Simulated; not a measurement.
# CsGeBr3: the cost of one run

Computed with an electronic-structure code (DFT PBE, scalar-relativistic, plane waves, PAW, unless a step's input says otherwise).

### Step 1. Starting point

The structure is trigonal, space group R3m (No. 160). The conventional cell has a = 7.939 Å, b = 7.939 Å, c = 10.005 Å, α = 90.00°, β = 90.00°, γ = 120.00°. Around Cs (site symmetry 3m) lie 12 Br at 3.97 to 4.09 Å. Ge (site symmetry 3m) has 3 Br at 2.55 Å in its first shell of neighbours. Br (site symmetry m) has 1 Ge at 2.55 Å in its first shell of neighbours.

As a file:

```xyz
5
Lattice="3.9693 2.2917 3.3350 -3.9693 2.2917 3.3350 0.0000 -4.5833 3.3350" Properties=species:S:1:pos:R:3 pbc="T T T"
Cs    0.0000    0.0000    0.0130
Ge    0.0000    0.0000    4.7732
Br   -1.8926   -1.0927    3.4671
Br    0.0000    2.1854    3.4671
Br    1.8926   -1.0927    3.4671
```

This is candidate A: structure listed in a database for this formula (R3m, No. 160).

(A quick probe on a coarse mesh, which set the mesh and smearing, is not shown.)

### Step 3. Relaxing cell and atoms (candidate A)

input.yaml

```yaml
crystal:
  lattice:
    - [3.9692828316, 2.2916665113, 3.3349688208]
    - [-3.9692828316, 2.2916665113, 3.3349688208]
    - [0.0, -4.5833330226, 3.3349688208]
  atoms:
    - { symbol: Cs, position: [0.00130404, 0.00130404, 0.00130404] }
    - { symbol: Ge, position: [0.47708291, 0.47708291, 0.47708291] }
    - { symbol: Br, position: [0.02866813, 0.50547246, 0.50547246] }
    - { symbol: Br, position: [0.50547246, 0.50547246, 0.02866813] }
    - { symbol: Br, position: [0.50547246, 0.02866813, 0.50547246] }
basis:
  ecutwfc: 420
kpoints:
  mp_grid: { grid: [6, 6, 6] }
hamiltonian:
  xc: pbe
scf:
  occupations: { method: gaussian, width: 0.02 }
output:
  forces: true
  stress: true
  eigenvalues: true
relax:
  adjacent_minimum: "off"
  f_tol: 0.01
  max_steps: 80
  cell: { stress_tol: 0.05 }
```

Launch:

```sh
$ dft run input.yaml --threads 1 --pin off --max-ram 2560MiB --backend cpu --events-out ev --progress --plain --runs-dir out
```

Q: Estimate wall time and peak memory on 1 thread of Arm Neoverse V2, shared host.

About 2.4 min, with a peak of 0.46 GiB.
